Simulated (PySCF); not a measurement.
# FCI/STO-6G run of InF (SMILES [F][In])

What is the vertical singlet–triplet gap of InF at FCI/STO-6G? Input form: a Python script.

The results are computed with PySCF 2.14.0.

16 further runs of the same task are left out: 6 that didn't finish, 10 set aside as unsound or not needed.

## Step 1: The molecule

InF has 2 atoms, charge 0, and is taken as a singlet. SMILES: `[F][In]`. Geometry: a GFN2-xTB relaxation, a rough one for these elements and not checked as a minimum.

Bond lengths: F1–In2 2.025 Å.

## Step 2: The energy at FCI/STO-6G

Input file run.py:

```python
# InF
from pyscf import gto, scf, mcscf
from pyscf import fci

mol = gto.M(
    atom='F 0.000000 0.000000 0.000000; In 0.000000 0.000000 2.025490',
    max_memory=1860,
    basis='sto-6g',
    verbose=4,
    charge=0,
    spin=0,
)

calc0 = scf.RHF(mol)
calc0.conv_tol = 1e-10
calc0.kernel()
if not calc0.converged:
    calc0 = calc0.newton().run(calc0.mo_coeff, calc0.mo_occ)

cas = mcscf.CASCI(calc0, calc0.mo_coeff.shape[-1] - 19, (mol.nelec[0] - 19, mol.nelec[1] - 19))  # full CI above the frozen core
cas.fcisolver = fci.direct_spin0.FCI(mol)  # even spin states alone
cas.kernel()
print('<S^2> = %.4f' % cas.fcisolver.spin_square(cas.ci, cas.ncas, cas.nelecas)[0])
e_final = cas.e_tot
print(f'total energy: {e_final:.8f} hartree')
```

Run with:

```sh
OMP_NUM_THREADS=1 python run.py
```

Log:

```text
PySCF version 2.14.0

[INPUT] num. atoms = 2
[INPUT] num. electrons = 58
[INPUT] charge = 0
[INPUT] spin (= nelec alpha-beta = 2S) = 0
[INPUT] symmetry False subgroup None
[INPUT] Mole.unit = angstrom
[INPUT] Symbol           X                Y                Z      unit          X                Y                Z       unit  Magmom
[INPUT]  1 F      0.000000000000   0.000000000000   0.000000000000 AA    0.000000000000   0.000000000000   0.000000000000 Bohr   0.0
[INPUT]  2 In     0.000000000000   0.000000000000   2.025490000000 AA    0.000000000000   0.000000000000   3.827621368045 Bohr   0.0

nuclear repulsion = 115.215157821426
number of shells = 14
number of NR pGTOs = 192
number of NR cGTOs = 32
basis = sto-6g
ecp = {}

******** <class 'pyscf.scf.hf.RHF'> ********
method = RHF
initial guess = minao
damping factor = 0
level_shift factor = 0
DIIS = <class 'pyscf.scf.diis.CDIIS'>
diis_start_cycle = 1
diis_space = 8
diis_damp = 0
SCF conv_tol = 1e-10
SCF conv_tol_grad = None
SCF max_cycles = 50
direct_scf = True
direct_scf_tol = 1e-13
Set gradient conv threshold to 1e-05
Initial guess from minao.
init E= -5798.0261374153
  HOMO = -0.574700863843637  LUMO = -0.246802099519655  gap/eV = 8.92258
cycle= 1 E= -5811.48029837283  delta_E= -13.5  |g|= 0.372  |ddm|= 1.34
  HOMO = -0.123051844787505  LUMO = 0.217422691262739  gap/eV = 9.26478
cycle= 2 E= -5811.54107009371  delta_E= -0.0608  |g|= 0.207  |ddm|= 1.09
  HOMO = -0.158785453382887  LUMO = 0.228807076621706  gap/eV = 10.54693
cycle= 3 E= -5811.56134337229  delta_E= -0.0203  |g|= 0.034  |ddm|= 0.37
  HOMO = -0.160060891674099  LUMO = 0.227986799599552  gap/eV = 10.55932
cycle= 4 E= -5811.5624150668  delta_E= -0.00107  |g|= 0.0122  |ddm|= 0.0972
  HOMO = -0.157936005527486  LUMO = 0.227786954988916  gap/eV = 10.49606
cycle= 5 E= -5811.56266276696  delta_E= -0.000248  |g|= 0.00205  |ddm|= 0.0661
  HOMO = -0.157919727278874  LUMO = 0.227941948347927  gap/eV = 10.49983
cycle= 6 E= -5811.56266843691  delta_E= -5.67e-06  |g|= 0.000416  |ddm|= 0.00863
  HOMO = -0.157853910693452  LUMO = 0.227940186309042  gap/eV = 10.49799
cycle= 7 E= -5811.56266862725  delta_E= -1.9e-07  |g|= 8.49e-05  |ddm|= 0.00163
  HOMO = -0.157844410849197  LUMO = 0.227947012899766  gap/eV = 10.49792
cycle= 8 E= -5811.56266863595  delta_E= -8.7e-09  |g|= 1.5e-05  |ddm|= 0.000352
  HOMO = -0.157844094159717  LUMO = 0.227944959344915  gap/eV = 10.49785
cycle= 9 E= -5811.56266863628  delta_E= -3.26e-10  |g|= 4.43e-06  |ddm|= 8.74e-05
  HOMO = -0.157844614293648  LUMO = 0.22794566480883  gap/eV = 10.49789
cycle= 10 E= -5811.5626686363  delta_E= -2.73e-11  |g|= 1.62e-07  |ddm|= 2.53e-05
  HOMO = -0.157844630930843  LUMO = 0.227945657191025  gap/eV = 10.49789
Extra cycle  E= -5811.56266863631  delta_E= -5.46e-12  |g|= 6.34e-08  |ddm|= 4.01e-07
converged SCF energy = -5811.56266863631

******** <class 'pyscf.mcscf.casci.CASCI'> ********
CAS (10e+10e, 13o), ncore = 19, nvir = 0
natorb = False
canonicalization = True
sorting_mo_energy = False
******** <class 'pyscf.fci.direct_spin0.FCISolver'> ********
max. cycles = 100
conv_tol = 1e-10
davidson only = False
linear dependence = 1e-14
level shift = 0.001
max iter space = 12
nroots = 1
pspace_size = 400
spin = None
Density matrix diagonal elements [1.99793285 1.99967883 1.99967882 1.99755954 1.99969777 1.99969777
 1.95651247 1.96389817 1.96389817 1.88592346 0.08428746 0.08428746
 0.06694723]
CASCI converged
CASCI E = -5811.63606084630  E(CI) = -104.840735068720  S^2 = 0.0000000
<S^2> = 0.0000
total energy: -5811.63606085 hartree
```

It took 3.6 s on 1 thread of Arm Neoverse V1, shared host; peak memory 0.14 GiB.

## Step 3: The triplet

Input file run.py:

```python
from pyscf import gto, scf, mcscf

mol = gto.M(
    atom=[
    ('F', (0.000000, 0.000000, 0.000000)),
    ('In', (0.000000, 0.000000, 2.025490)),
],
    spin=2,
    basis='sto-6g',
    max_memory=1860,
    charge=0,
    verbose=4,
)

hf = scf.ROHF(mol)
hf.conv_tol = 1e-10
hf.kernel()
if not hf.converged:
    hf = hf.newton().run(hf.mo_coeff, hf.mo_occ)

cas = mcscf.CASCI(hf, hf.mo_coeff.shape[-1] - 19, (mol.nelec[0] - 19, mol.nelec[1] - 19))  # full CI above the frozen core
cas.fix_spin_(ss=2.0)
cas.kernel()
e_tot = cas.e_tot
print('E = %.10f Eh' % e_tot)
```

Run with:

```sh
OMP_NUM_THREADS=1 python run.py
```

Log:

```text
PySCF version 2.14.0

[INPUT] num. atoms = 2
[INPUT] num. electrons = 58
[INPUT] charge = 0
[INPUT] spin (= nelec alpha-beta = 2S) = 2
[INPUT] symmetry False subgroup None
[INPUT] Mole.unit = angstrom
[INPUT] Symbol           X                Y                Z      unit          X                Y                Z       unit  Magmom
[INPUT]  1 F      0.000000000000   0.000000000000   0.000000000000 AA    0.000000000000   0.000000000000   0.000000000000 Bohr   0.0
[INPUT]  2 In     0.000000000000   0.000000000000   2.025490000000 AA    0.000000000000   0.000000000000   3.827621368045 Bohr   0.0

nuclear repulsion = 115.215157821426
number of shells = 14
number of NR pGTOs = 192
number of NR cGTOs = 32
basis = sto-6g
ecp = {}

******** <class 'pyscf.scf.rohf.ROHF'> ********
method = ROHF
initial guess = minao
damping factor = 0
level_shift factor = 0
DIIS = <class 'pyscf.scf.diis.CDIIS'>
diis_start_cycle = 1
diis_space = 8
diis_damp = 0
SCF conv_tol = 1e-10
SCF conv_tol_grad = None
SCF max_cycles = 50
direct_scf = True
direct_scf_tol = 1e-13
num. doubly occ = 28  num. singly occ = 2
Set gradient conv threshold to 1e-05
init E= -5798.0261374153

WARN: HOMO -0.246802099519629 >= LUMO -0.246802099519668

cycle= 1 E= -5811.42942413984  delta_E= -13.4  |g|= 0.292  |ddm|= 1.71
  HOMO = 0.108384866164903  LUMO = 0.230736103389952  gap/eV = 3.32935
cycle= 2 E= -5811.46856549819  delta_E= -0.0391  |g|= 0.163  |ddm|= 0.727
  HOMO = 0.121582880310809  LUMO = 0.242079207319319  gap/eV = 3.27887
cycle= 3 E= -5811.49235547983  delta_E= -0.0238  |g|= 0.0464  |ddm|= 0.342
  HOMO = 0.118655041177287  LUMO = 0.240739774296982  gap/eV = 3.32209
cycle= 4 E= -5811.49502917669  delta_E= -0.00267  |g|= 0.0148  |ddm|= 0.111
  HOMO = 0.118742424886763  LUMO = 0.241180319880331  gap/eV = 3.33170
cycle= 5 E= -5811.49536851733  delta_E= -0.000339  |g|= 0.00167  |ddm|= 0.0636
  HOMO = 0.118807142359532  LUMO = 0.241228279254816  gap/eV = 3.33125
cycle= 6 E= -5811.4953753962  delta_E= -6.88e-06  |g|= 0.000635  |ddm|= 0.00749
  HOMO = 0.118798076633971  LUMO = 0.24122239727084  gap/eV = 3.33134
cycle= 7 E= -5811.49537601356  delta_E= -6.17e-07  |g|= 0.000147  |ddm|= 0.00208
  HOMO = 0.118805285631785  LUMO = 0.241225754893091  gap/eV = 3.33123
cycle= 8 E= -5811.49537606358  delta_E= -5e-08  |g|= 2.45e-05  |ddm|= 0.000784
  HOMO = 0.118807147523752  LUMO = 0.241227055746657  gap/eV = 3.33122
cycle= 9 E= -5811.49537606461  delta_E= -1.04e-09  |g|= 3.79e-06  |ddm|= 9.67e-05
  HOMO = 0.118806991563342  LUMO = 0.241227055474309  gap/eV = 3.33122
cycle= 10 E= -5811.49537606464  delta_E= -2.18e-11  |g|= 9.57e-07  |ddm|= 1.3e-05
  HOMO = 0.11880696439726  LUMO = 0.241227032709376  gap/eV = 3.33122
Extra cycle  E= -5811.49537606464  delta_E= -4.55e-12  |g|= 5.01e-07  |ddm|= 2.02e-06
converged SCF energy = -5811.49537606464

******** <class 'pyscf.mcscf.casci.CASCI'> ********
CAS (11e+9e, 13o), ncore = 19, nvir = 0
natorb = False
canonicalization = True
sorting_mo_energy = False
******** <class 'pyscf.fci.addons.SpinPenaltyFCISolver'> ********
max. cycles = 200
conv_tol = 1e-08
davidson only = True
linear dependence = 1e-12
level shift = 0.001
max iter space = 12
nroots = 1
pspace_size = 400
spin = None
Density matrix diagonal elements [1.99777846 1.99816521 1.99964953 1.99979673 1.99787237 1.99984597
 1.99340099 1.94850389 1.92485024 1.01075904 1.00602826 0.06178382
 0.06156549]
CASCI converged
CASCI E = -5811.54439554282  E(CI) = -104.767644416966  S^2 = 2.0000000
E = -5811.5443955428 Eh
```

Run time: 4.2 s. Hardware: 1 thread of Arm Neoverse V1, shared host; peak memory 0.14 GiB.

## Step 4: Summary of results

Level: FCI/STO-6G, 19 core orbitals frozen.

```
                                             quantity           value
                                singlet: total energy  -5811.63606 Eh
        singlet: dipole moment (Hartree–Fock density)          0.98 D
         singlet: HOMO energy (Hartree–Fock orbitals)        -4.30 eV
         singlet: LUMO energy (Hartree–Fock orbitals)         6.20 eV
       singlet: HOMO–LUMO gap (Hartree–Fock orbitals)        10.50 eV
singlet: correlation energy (19 core orbitals frozen)       -73.4 mEh
                                triplet: total energy  -5811.54440 Eh
        triplet: dipole moment (Hartree–Fock density)          3.02 D
triplet: correlation energy (19 core orbitals frozen)       -49.0 mEh
     vertical energy of the triplet above the singlet        2.494 eV
```

**Reading.** At this shape the triplet lies 2.49 eV (58 kcal/mol) above the singlet. In a minimal basis such a difference can be off by several eV, whatever the method. Relativity is left out (singlet) although the molecule holds a heavy atom. Relativity is left out (triplet) although the molecule holds a heavy atom.
